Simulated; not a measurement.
# ZnH2: what a guessed cell relaxes into, part 2 of 3

The task: take a trial cell of ZnH2 to zero force and stress.

DFT PBE, scalar-relativistic, plane waves, PAW. Earlier steps stand in the parts before.

**3. Rough relaxation on the coarse mesh**

The input, input.yaml:

```yaml
crystal:
  lattice:
    - [3.816684, 0.0, 0.0]
    - [-1.908342, 3.305345, 0.0]
    - [0.0, 0.0, 14.0]
  atoms:
    - { symbol: Zn, position: [0.0, 0.0, 0.5] }
    - { symbol: H, position: [0.33333333, 0.66666667, 0.5] }
    - { symbol: H, position: [0.66666667, 0.33333333, 0.5] }
  periodic: [true, true, false]
basis:
  ecutwfc: 420
kpoints:
  mp_grid: { grid: [6, 6, 1] }
hamiltonian:
  xc: pbe
scf:
  occupations: { method: gaussian, width: 0.1 }
  lower_state_search: "off"
output:
  forces: true
  stress: true
  eigenvalues: true
relax:
  adjacent_minimum: "off"
  f_tol: 0.04
  max_steps: 70
  cell: { stress_2d_tol: 0.16 }
```

On the command line:

```sh
$ dft run input.yaml --threads 1 --pin off --max-ram 2048MiB --backend cpu --events-out ev --progress --plain --runs-dir out
```

Log:

```text
Warning: crystal.periodic: the lattice vector that does not repeat stood 0.000° off the slab's normal, 14.000 Å along it as the deck builds it. The run solves the slab on a vector along the normal, 23.800 Å long, with every atom where it was (on the deck's vector they left 14.00 Å outside them, and the widest stretch free of ions among them is 0.00 Å). A fractional position that the run reports is one of the run's cell, which starts as this one, and not of the deck's: it goes into a deck with that cell's vectors. The slab on that cell runs as it stands in a deck that lists each atom with its symbol and moment, types crystal.periodic and leaves out crystal.checkpoint, crystal.saddle_side, crystal.structure_sha256, crystal.space_group, crystal.setting, crystal.reduce_to_primitive, crystal.supercell, crystal.defects and each atom's wyckoff. Where those keys changed the vectors of the plane, lay the indices of each lattice_plane and lattice_line anew on these rows. Along the normal they count this vector already. An outside_sphere can name other atoms there (type this run's as sites). In the order of the run's atom list the slab is: crystal.lattice: [[3.816684, 0.0, 0.0], [-1.908342, 3.305345, 0.0], [0.0, -0.0, 23.8]]; position: [0.0, 0.0, 0.2941176470588235]; position: [0.33333333000000004, 0.66666667, 0.2941176470588235]; position: [0.6666666699999999, 0.33333333, 0.2941176470588235];
Warning: RAYON_NUM_THREADS=1 ignored (pool sized by the plan → 1); use --threads N
crystal.periodic: the lattice vector that does not repeat stood 0.000° off the slab's normal, 14.000 Å along it as the deck builds it. The run solves the slab on a vector along the normal, 23.800 Å long, with every atom where it was (on the deck's vector they left 14.00 Å outside them, and the widest stretch free of ions among them is 0.00 Å). A fractional position that the run reports is one of the run's cell, which starts as this one, and not of the deck's: it goes into a deck with that cell's vectors. The slab on that cell runs as it stands in a deck that lists each atom with its symbol and moment, types crystal.periodic and leaves out crystal.checkpoint, crystal.saddle_side, crystal.structure_sha256, crystal.space_group, crystal.setting, crystal.reduce_to_primitive, crystal.supercell, crystal.defects and each atom's wyckoff. Where those keys changed the vectors of the plane, lay the indices of each lattice_plane and lattice_line anew on these rows. Along the normal they count this vector already. An outside_sphere can name other atoms there (type this run's as sites). In the order of the run's atom list the slab is: crystal.lattice: [[3.816684, 0.0, 0.0], [-1.908342, 3.305345, 0.0], [0.0, -0.0, 23.8]]; position: [0.0, 0.0, 0.2941176470588235]; position: [0.33333333000000004, 0.66666667, 0.2941176470588235]; position: [0.6666666699999999, 0.33333333, 0.2941176470588235];
Engine: dft, aarch64-unknown-linux-gnu
Pseudopotentials: kind: paw
Pseudopotential: Zn, paw, valence charge 12, recommended cutoff 420 eV (normal), Zn.paw
Pseudopotential: H, paw, valence charge 1, recommended cutoff 420 eV (normal), H.paw
Functional definition: PBE
  parameter kappa = 0.804
  parameter beta = 0.06672455060314922
  exchange = pbe_x(kappa = kappa, mu = beta*pi^2/3)
  correlation = pbe_c(beta = beta)
Crystal: 3 atoms, lattice volume = 300.248 Å³
Basis set: ecut = 420 eV, 5875 PW (Γ), exchange–correlation on 54×54×320 points (8 copies of the dense FFT grid, shifted against one another)
Bands: 11, of which v1, the nominal top of the filled ones, is band 7 counted from 1 (6 counted from 0)
Symmetry: 24 space group operations
Space group: P6/mmm (ITA 191), of the structure as read, at distance tolerance 6.7e-5 Å
k-points: 7 of 36
Non-local potential: Zn, projectors of the file, l = 0: 2, l = 1: 2, l = 2: 3, l = 3: 1
Non-local potential: H, projectors of the file, l = 0: 2, l = 1: 1
PAW form: soft (Blöchl's): semilocal exchange-correlation on the pseudo side does not see the compensation charge
PAW one-centre angular grid: Zn, 590 points (default); XC on 64 Gauss nodes
PAW one-centre angular grid: H, 110 points (default); XC on 64 Gauss nodes
Initial density: superposition of atomic densities (neutral atoms: chi_scale 0, normalization atom), corrected by the library's trained network
Initial wavefunctions: pseudopotential atomic-orbital guess
Functional: x = pbe(κ = 0.804, μ = 0.2195149727645171), c = pbe(β = 0.06672455060314922)
SCF iter   1: F=—  HF=-3347.783240 eV  |F-HF|=—  |Δ(HF+E_count)|=         —  Δρ=1.29e-3  dr2=1.08e-2  ethr=1.77e-3  ⟨swp⟩=7.3  Hψ=545  notcnv=0
preconditioner: auto → LDOS  [insulator: Δε(μ)=0.244 eV  Ē_g=9.633 eV  σ=0.100 eV  W_gap=0.58  n_scr=12 (ndim 8)  ℏωp=8.0 eV  f_vac=0.821  D(μ)=3.69/eV (n_scr^D=10)  ε∞_Penn≈1.7  β→1.0]
SCF iter   2: F=—  HF=-3347.784892 eV  |F-HF|=—  |Δ(HF+E_count)|=   1.65e-3  Δρ=8.93e-4  dr2=3.08e-3  ethr=7.69e-5  ⟨swp⟩=3.1  Hψ=206  notcnv=0  defer=2
SCF iter   3: F=—  HF=-3347.785449 eV  |F-HF|=—  |Δ(HF+E_count)|=   5.57e-4  Δρ=1.17e-3  dr2=2.25e-3  ethr=2.20e-5  ⟨swp⟩=2.0  Hψ=147  notcnv=0  defer=2
SCF iter   4: F=—  HF=-3347.783950 eV  |F-HF|=—  |Δ(HF+E_count)|=   1.50e-3  Δρ=3.30e-4  dr2=4.21e-4  ethr=1.61e-5  ⟨swp⟩=3.4  Hψ=180  notcnv=0  defer=2
SCF iter   5: F=—  HF=-3347.784312 eV  |F-HF|=—  |Δ(HF+E_count)|=   3.62e-4  Δρ=1.77e-4  dr2=1.33e-4  ethr=3.00e-6  ⟨swp⟩=2.9  Hψ=183  notcnv=0  defer=2
SCF iter   6: F=—  HF=-3347.784314 eV  |F-HF|=—  |Δ(HF+E_count)|=   1.46e-6  Δρ=8.11e-5  dr2=2.56e-5  ethr=9.52e-7  ⟨swp⟩=2.3  Hψ=101  notcnv=0  defer=2
SCF iter   7: F=—  HF=-3347.784313 eV  |F-HF|=—  |Δ(HF+E_count)|=   1.00e-6  Δρ=1.15e-5  dr2=2.18e-7  ethr=1.83e-7  ⟨swp⟩=2.0  Hψ=132  notcnv=0  defer=2
iter 8 did not close the SCF: its close was put off until two iterations running show no level that it waits for move by more than its bar (scf_convergence_deferred on its scf_iter line)
SCF iter   8: F=-3347.784313 eV  HF=-3347.784313 eV  |F-HF|=3.19e-9  |Δ(HF+E_count)|=   2.62e-7  Δρ=3.55e-6  dr2=2.76e-8  ethr=7.14e-10  ⟨swp⟩=15.3  Hψ=548  notcnv=0
iter 9 did not close the SCF: its close was put off until two iterations running show no level that it waits for move by more than its bar (scf_convergence_deferred on its scf_iter line)
SCF iter   9: F=-3347.784313 eV  HF=-3347.784313 eV  |F-HF|=4.16e-9  |Δ(HF+E_count)|=   1.69e-8  Δρ=3.60e-7  dr2=2.78e-10  ethr=1.97e-10  ⟨swp⟩=3.4  Hψ=329  notcnv=0
SCF iter  10: F=-3347.784313 eV  HF=-3347.784313 eV  |F-HF|=6.55e-11  |Δ(HF+E_count)|=   4.18e-9  Δρ=4.56e-8  dr2=6.58e-12  ethr=1.98e-12  ⟨swp⟩=2.0  Hψ=273  notcnv=0
SCF 1 converged in 10 iterations: F = -3347.784313 eV  dr2 = 6.58e-12
relax step   1: F+E_penalty+E_count = -3347.78431296 eV  Δ(F+E_penalty+E_count) = +0.000e0 eV  max|allowed force component| = 1.735e-18 eV/Å  Δτ_max = 0.0000 Å  P = -3.887 N/m  Ω = 300.248 Å³  fix = [c, alpha, beta]  reactions: c -0.000 N/m  (10 SCF iters, dr2 threshold 1.00e-7 eV, accepted)
Crystal: 3 atoms, lattice volume = 271.687 Å³
Basis set: ecut = 420 eV, 5227 PW (Γ), exchange–correlation on 54×54×320 points (8 copies of the dense FFT grid, shifted against one another)
Initial density: handed on by an earlier stage of this run
Initial wavefunctions: those handed on with the density
iter 1 solved again at ethr=1.84e-4 eV; its pass at ethr=3.10e-3 eV (dr2=2.58e-2 eV) is discarded
SCF iter   1: F=—  HF=-3348.042227 eV  |F-HF|=—  |Δ(HF+E_count)|=         —  Δρ=2.70e-3  dr2=2.62e-2  ethr=1.84e-4  ⟨swp⟩=1.6  Hψ=655  notcnv=0
preconditioner: auto → LDOS  [insulator: Δε(μ)=0.418 eV  Ē_g=9.730 eV  σ=0.100 eV  W_gap=0.58  n_scr=12 (ndim 8)  ℏωp=8.4 eV  f_vac=0.818  D(μ)=3.68/eV (n_scr^D=10)  ε∞_Penn≈1.8  β→1.0]
SCF iter   2: F=—  HF=-3348.035739 eV  |F-HF|=—  |Δ(HF+E_count)|=   6.49e-3  Δρ=1.85e-3  dr2=1.06e-2  ethr=1.84e-4  ⟨swp⟩=3.0  Hψ=146  notcnv=0
SCF iter   3: F=—  HF=-3348.038192 eV  |F-HF|=—  |Δ(HF+E_count)|=   2.45e-3  Δρ=2.31e-3  dr2=1.15e-2  ethr=7.61e-5  ⟨swp⟩=2.1  Hψ=144  notcnv=0
SCF iter   4: F=—  HF=-3348.032737 eV  |F-HF|=—  |Δ(HF+E_count)|=   5.46e-3  Δρ=7.72e-4  dr2=1.76e-3  ethr=7.61e-5  ⟨swp⟩=2.0  Hψ=181  notcnv=0
SCF iter   5: F=—  HF=-3348.032916 eV  |F-HF|=—  |Δ(HF+E_count)|=   1.79e-4  Δρ=1.82e-4  dr2=1.45e-4  ethr=1.26e-5  ⟨swp⟩=2.1  Hψ=132  notcnv=0
SCF iter   6: F=—  HF=-3348.032933 eV  |F-HF|=—  |Δ(HF+E_count)|=   1.77e-5  Δρ=4.59e-5  dr2=8.76e-6  ethr=1.03e-6  ⟨swp⟩=2.3  Hψ=140  notcnv=0  defer=1
iter 7 did not close the SCF: its close was put off until two iterations running show no level that it waits for move by more than its bar (scf_convergence_deferred on its scf_iter line)
SCF iter   7: F=-3348.032934 eV  HF=-3348.032933 eV  |F-HF|=6.36e-7  |Δ(HF+E_count)|=   4.57e-7  Δρ=9.49e-6  dr2=2.64e-7  ethr=2.14e-9  ⟨swp⟩=10.0  Hψ=623  notcnv=0
iter 8 did not close the SCF: its close was put off until two iterations running show no level that it waits for move by more than its bar (scf_convergence_deferred on its scf_iter line)
SCF iter   8: F=-3348.032934 eV  HF=-3348.032934 eV  |F-HF|=3.89e-8  |Δ(HF+E_count)|=   6.27e-7  Δρ=1.44e-6  dr2=1.08e-8  ethr=1.88e-9  ⟨swp⟩=5.7  Hψ=398  notcnv=0
SCF iter   9: F=-3348.032934 eV  HF=-3348.032934 eV  |F-HF|=2.29e-9  |Δ(HF+E_count)|=   3.94e-8  Δρ=3.46e-7  dr2=2.81e-10  ethr=7.71e-11  ⟨swp⟩=3.3  Hψ=310  notcnv=0
SCF 2 converged in 9 iterations: F = -3348.032934 eV  dr2 = 2.81e-10
relax step   2: F+E_penalty+E_count = -3348.03293359 eV  Δ(F+E_penalty+E_count) = -2.486e-1 eV  max|allowed force component| = 3.469e-18 eV/Å  Δτ_max = 0.0000 Å  P = -2.547 N/m  Ω = 271.687 Å³  energy of the carried Pulay correction = +2.629e-3 eV  fix = [c, alpha, beta]  reactions: c -0.000 N/m  (9 SCF iters, dr2 threshold 3.00e-7 eV, accepted)
Crystal: 3 atoms, lattice volume = 244.554 Å³
Basis set: ecut = 420 eV, 4735 PW (Γ), exchange–correlation on 54×54×320 points (8 copies of the dense FFT grid, shifted against one another)
iter 1 solved again at ethr=1.99e-4 eV; its pass at ethr=3.10e-3 eV (dr2=2.78e-2 eV) is discarded
SCF iter   1: F=—  HF=-3348.180118 eV  |F-HF|=—  |Δ(HF+E_count)|=         —  Δρ=2.77e-3  dr2=2.73e-2  ethr=1.99e-4  ⟨swp⟩=2.0  Hψ=754  notcnv=0
preconditioner: auto → LDOS  [insulator: Δε(μ)=0.498 eV  Ē_g=9.950 eV  σ=0.100 eV  W_gap=0.67  n_scr=12 (ndim 8)  ℏωp=8.9 eV  f_vac=0.819  D(μ)=4.08/eV (n_scr^D=12)  ε∞_Penn≈1.8  β→1.0]
SCF iter   2: F=—  HF=-3348.175672 eV  |F-HF|=—  |Δ(HF+E_count)|=   4.45e-3  Δρ=3.22e-3  dr2=2.02e-2  ethr=1.95e-4  ⟨swp⟩=3.4  Hψ=170  notcnv=0
SCF iter   3: F=—  HF=-3348.172928 eV  |F-HF|=—  |Δ(HF+E_count)|=   2.74e-3  Δρ=1.25e-3  dr2=4.59e-3  ethr=1.44e-4  ⟨swp⟩=2.6  Hψ=215  notcnv=0
SCF iter   4: F=—  HF=-3348.172413 eV  |F-HF|=—  |Δ(HF+E_count)|=   5.14e-4  Δρ=7.46e-4  dr2=1.31e-3  ethr=3.28e-5  ⟨swp⟩=2.3  Hψ=141  notcnv=0
SCF iter   5: F=—  HF=-3348.172400 eV  |F-HF|=—  |Δ(HF+E_count)|=   1.39e-5  Δρ=1.90e-4  dr2=1.55e-4  ethr=9.36e-6  ⟨swp⟩=2.3  Hψ=147  notcnv=0
SCF iter   6: F=—  HF=-3348.172432 eV  |F-HF|=—  |Δ(HF+E_count)|=   3.23e-5  Δρ=6.04e-5  dr2=2.71e-5  ethr=1.11e-6  ⟨swp⟩=2.6  Hψ=126  notcnv=0
SCF iter   7: F=—  HF=-3348.172431 eV  |F-HF|=—  |Δ(HF+E_count)|=   7.54e-7  Δρ=1.48e-5  dr2=1.10e-6  ethr=1.93e-7  ⟨swp⟩=2.1  Hψ=105  notcnv=0
SCF iter   8: F=-3348.172432 eV  HF=-3348.172432 eV  |F-HF|=1.13e-7  |Δ(HF+E_count)|=   6.05e-7  Δρ=5.15e-6  dr2=4.55e-8  ethr=2.14e-9  ⟨swp⟩=11.1  Hψ=566  notcnv=0
SCF 3 converged in 8 iterations: F = -3348.172432 eV  dr2 = 4.55e-8
relax step   3: F+E_penalty+E_count = -3348.17243156 eV  Δ(F+E_penalty+E_count) = -1.395e-1 eV  max|allowed force component| = 9.252e-18 eV/Å  Δτ_max = 0.0000 Å  P = -1.325 N/m  Ω = 244.554 Å³  energy of the carried Pulay correction = +5.384e-3 eV  fix = [c, alpha, beta]  reactions: c -0.000 N/m  (8 SCF iters, dr2 threshold 3.00e-7 eV, accepted)
[... 16 lines left out ...]
relax step   4: F+E_penalty+E_count = -3348.23515574 eV  Δ(F+E_penalty+E_count) = -6.272e-2 eV  max|allowed force component| = 4.626e-18 eV/Å  Δτ_max = 0.0000 Å  P = +0.602 N/m  Ω = 219.478 Å³  energy of the carried Pulay correction = +8.186e-3 eV  fix = [c, alpha, beta]  reactions: c +0.000 N/m  (9 SCF iters, dr2 threshold 3.00e-7 eV, accepted)
[... 12 lines left out ...]
relax step   5: F+E_penalty+E_count = -3348.23366274 eV  Δ(F+E_penalty+E_count) = +1.493e-3 eV  max|allowed force component| = 9.252e-18 eV/Å  Δτ_max = 0.0000 Å  P = -0.662 N/m  Ω = 226.884 Å³  energy of the carried Pulay correction = +7.331e-3 eV  fix = [c, alpha, beta]  (7 SCF iters, dr2 threshold 3.00e-7 eV, rejected (line search))
[... 13 lines left out ...]
relax step   6: F+E_penalty+E_count = -3348.23745409 eV  Δ(F+E_penalty+E_count) = -2.298e-3 eV  max|allowed force component| = 1.060e-17 eV/Å  Δτ_max = 0.0000 Å  P = +0.173 N/m  Ω = 222.001 Å³  energy of the carried Pulay correction = +7.892e-3 eV  fix = [c, alpha, beta]  reactions: c +0.000 N/m  (8 SCF iters, accepted)
[... 10 lines left out ...]
relax step   7: F+E_penalty+E_count = -3348.23755475 eV  Δ(F+E_penalty+E_count) = -1.007e-4 eV  max|allowed force component| = 1.060e-17 eV/Å  Δτ_max = 0.0000 Å  P = -0.010 N/m  Ω = 223.029 Å³  energy of the carried Pulay correction = +7.773e-3 eV  fix = [c, alpha, beta]  reactions: c -0.000 N/m  (6 SCF iters, dr2 threshold 7.47e-8 eV, accepted)
Basis set: ecut = 420 eV, 4423 PW (Γ), exchange–correlation on 48×48×320 points (8 copies of the dense FFT grid, shifted against one another)
Initial wavefunctions: pseudopotential atomic-orbital guess (no wavefunctions were taken with the density)
iter 1 solved again at ethr=3.67e-7 eV; its pass at ethr=3.10e-3 eV (dr2=5.13e-5 eV) is discarded
SCF iter   1: F=—  HF=-3348.231413 eV  |F-HF|=—  |Δ(HF+E_count)|=         —  Δρ=2.39e-4  dr2=2.20e-5  ethr=3.67e-7  ⟨swp⟩=4.3  Hψ=911  notcnv=0
preconditioner: auto → LDOS  [insulator: Δε(μ)=0.465 eV  Ē_g=10.746 eV  σ=0.100 eV  W_gap=0.67  n_scr=12 (ndim 8)  ℏωp=9.3 eV  f_vac=0.800  D(μ)=1.72/eV (n_scr^D=8)  ε∞_Penn≈1.7  β→1.0]
SCF iter   2: F=—  HF=-3348.231516 eV  |F-HF|=—  |Δ(HF+E_count)|=   1.04e-4  Δρ=2.33e-4  dr2=6.45e-5  ethr=1.57e-7  ⟨swp⟩=2.1  Hψ=128  notcnv=0
SCF iter   3: F=—  HF=-3348.231512 eV  |F-HF|=—  |Δ(HF+E_count)|=   4.63e-6  Δρ=2.04e-4  dr2=5.27e-5  ethr=1.57e-7  ⟨swp⟩=3.0  Hψ=146  notcnv=0
SCF iter   4: F=—  HF=-3348.231487 eV  |F-HF|=—  |Δ(HF+E_count)|=   2.47e-5  Δρ=8.53e-5  dr2=9.15e-6  ethr=1.57e-7  ⟨swp⟩=2.3  Hψ=130  notcnv=0
SCF iter   5: F=—  HF=-3348.231483 eV  |F-HF|=—  |Δ(HF+E_count)|=   3.90e-6  Δρ=1.94e-5  dr2=4.76e-7  ethr=6.54e-8  ⟨swp⟩=2.7  Hψ=142  notcnv=0
SCF iter   6: F=—  HF=-3348.231473 eV  |F-HF|=—  |Δ(HF+E_count)|=   9.84e-6  Δρ=2.04e-6  dr2=5.28e-9  ethr=3.40e-9  ⟨swp⟩=2.4  Hψ=138  notcnv=0
SCF iter   7: F=—  HF=-3348.231473 eV  |F-HF|=—  |Δ(HF+E_count)|=   3.42e-9  Δρ=3.18e-7  dr2=3.32e-10  ethr=3.77e-11  ⟨swp⟩=3.0  Hψ=158  notcnv=0
SCF iter   8: F=-3348.231473 eV  HF=-3348.231473 eV  |F-HF|=1.22e-10  |Δ(HF+E_count)|=  1.15e-10  Δρ=7.55e-8  dr2=1.29e-11  ethr=2.19e-12  ⟨swp⟩=9.6  Hψ=446  notcnv=0
SCF 8 converged in 8 iterations: F = -3348.231473 eV  dr2 = 1.29e-11
relax step   8: F+E_penalty+E_count = -3348.23147327 eV  Δ(F+E_penalty+E_count) = +6.081e-3 eV  max|allowed force component| = 6.553e-18 eV/Å  Δτ_max = 0.0000 Å  P = -0.033 N/m  Ω = 223.029 Å³  fix = [c, alpha, beta]  reactions: c -0.000 N/m  stress off target by 3.28e-2 N/m on what of the cell is left free  SCF on the basis re-selected at this cell (its energy is not comparable with the rows above)  (8 SCF iters)
basis re-selected at this cell: Δ(F+E_penalty+E_count) = +6.081e-3 eV, ΔP = -0.023 N/m vs the last step (what re-selecting the basis moved, of the pressure what is left beyond the Pulay correction that the steps carried, after the strain that the cell walked since its last selection, with what the two solves' SCF thresholds leave and, on support functions, any second-order correction that the steps lacked; it is no measure of the basis error at this ecutwfc). The dense FFT grid was sized anew with the basis: this SCF ran on 24×24×160 points, the steps before it on 27×27×160, so part of this shift can come from that change (see relax.cell in the input reference). This SCF's stress stands 3.28e-2 N/m from its target on what of the cell is left free (relax.cell.stress_2d_tol is 1.60e-1 N/m) and its largest allowed force component is 6.55e-18 eV/Å (relax.f_tol is 4.00e-2 eV/Å): within both
SCF converged after 8 iterations
Free energy (F): -3348.231473 eV
Harris-Foulkes:  -3348.231473 eV  (|F-HF|=1.22e-10)
Internal energy: -3348.222880 eV  (E = F + TS)
E sigma→0 (E₀):  -3348.227177 eV
Entropy (-TS):   -0.008593 eV (-2.864 meV/atom)
Fermi energy:    -3.585467 eV
--- Per-component energies (eV) ---
  E_band       = -148.016592
  E_kinetic    = 155.922995
  E_local      = -12056.706760  (includes V_loc(G=0)·N_el)
  E_nonlocal   = 616.588671
  E_hartree    = 5803.416720
  E_xc         = -153.319517
  E_vxc        = -72.720021  (∫ρ·V_xc dr)
  E_paw        = -1828.689818  (= ΣΔE_a)
  E_vpaw       = -397.932843  (= ΣTr[D̂ρ^β])
  E_aug_tail   = -0.002405  (compensation charges beyond the density's cutoff)
  E_ewald      = 4114.567234
  E_smearing   = -0.008593  (= −TS)
  E_closure    = 0.000000  (closes the sum)
  Σ components = -3348.231473   (vs F -3348.231473, Δ=0.00e0)
--- Forces (eV/Å), atoms counted from 1 ---
  atom   1  Zn     0.00000000     0.00000000     0.00000000
  atom   2  H      0.00000000     0.00000000     0.00000000
  atom   3  H      0.00000000    -0.00000000    -0.00000000
  max |Σ_I F_I| component: 1.16e-18 eV/Å
--- 2D stress c σ (N/m, compression-positive) ---
       -0.032804      -0.000000       0.000000
       -0.000000      -0.032804       0.000000
        0.000000       0.000000       0.000000
  P = ½ c Tr σ = -0.0328 N/m
--- Band table (eV; the first three rows and the last of 7) ---
  k-point 0: bands = ["-14.2422", "-11.3975", "-11.3975", "-11.2324", "-11.2324", "-11.0129", "-4.1725", "-1.3950 (-1.3949°)", "-1.0280 (-1.0288°)", "-0.1393", "0.4239"]
  k-point 1: bands = ["-13.7567", "-11.5190", "-11.3273", "-11.2826", "-11.2411", "-10.9864", "-3.6160", "-2.3017", "-0.6131 (-0.6136°)", "0.3774", "0.8319"]
  k-point 2: bands = ["-12.5773", "-11.6146", "-11.3748", "-11.2585", "-11.1807", "-10.8457", "-5.2255", "-2.0274", "-0.2281", "1.3520", "1.9142"]
  k-point 6: bands = ["-11.8063", "-11.8063", "-11.3552", "-11.3552", "-11.3242", "-7.9054", "-7.9054", "-5.2146", "0.8529", "3.1507", "3.1507"]
  ° read free of the cell's end (the report's vacuum.weakly_bound_levels)
--- Relaxed structure (7 steps of the walk, 6 accepted, 1 SCFs on fresh bases) ---
  F+E_penalty+E_count = -3348.23147327 eV   max|allowed force component| = 6.553e-18 eV/Å   (the final SCF, on the basis selected at the relaxed cell)
  cell:  # Å, volume = 223.0288 Å³
    - [3.28947559669006, 0.0, 0.0]
    - [-1.64473779834503, 2.8487694318625665, 0.0]
    - [0.0, 0.0, 23.8]
  atoms:
    - { symbol: Zn, position: [-1.231173026434453e-35, 6.069493301570558e-37, 0.2941176470588235] }
    - { symbol: H, position: [0.33333333333333326, 0.6666666666666665, 0.2941176470588235] }
    - { symbol: H, position: [0.6666666666666666, 0.3333333333333333, 0.2941176470588235] }
```

Wall time 21 s (1 thread of Arm Neoverse V1, shared host); peak memory 0.42 GiB.

Relaxation path:

```tsv
step	energy from step 1 (eV/cell)	largest force component (eV/Å)	area (Å²)
1	0.0000	0.0000	12.615
2	-0.2486	0.0000	11.415
3	-0.3881	0.0000	10.275
4	-0.4508	0.0000	9.222
5	-0.4493	0.0000	9.533
6	-0.4531	0.0000	9.328
7	-0.4532	0.0000	9.371
8	-0.4472	0.0000	9.371
```

Step 1 is the start. The plane-wave basis is chosen anew at step 8, where the geometry repeats and the energy can jump. Not accepted: step 5. The program itself set the box along c to 23.8 Å, to cut off the images.

```tsv
	before	after
a (Å)	3.817	3.289
b (Å)	3.817	3.289
γ (°)	120.0	120.0
area (Å²/atom)	4.21	3.12
thickness between outermost nuclei (Å)	0.00	0.00
shortest distance (Å)	2.204	1.899
layer group	p6/mmm (No. 80)	p6/mmm (No. 80)
```

(Continued in part 3 of 3.)
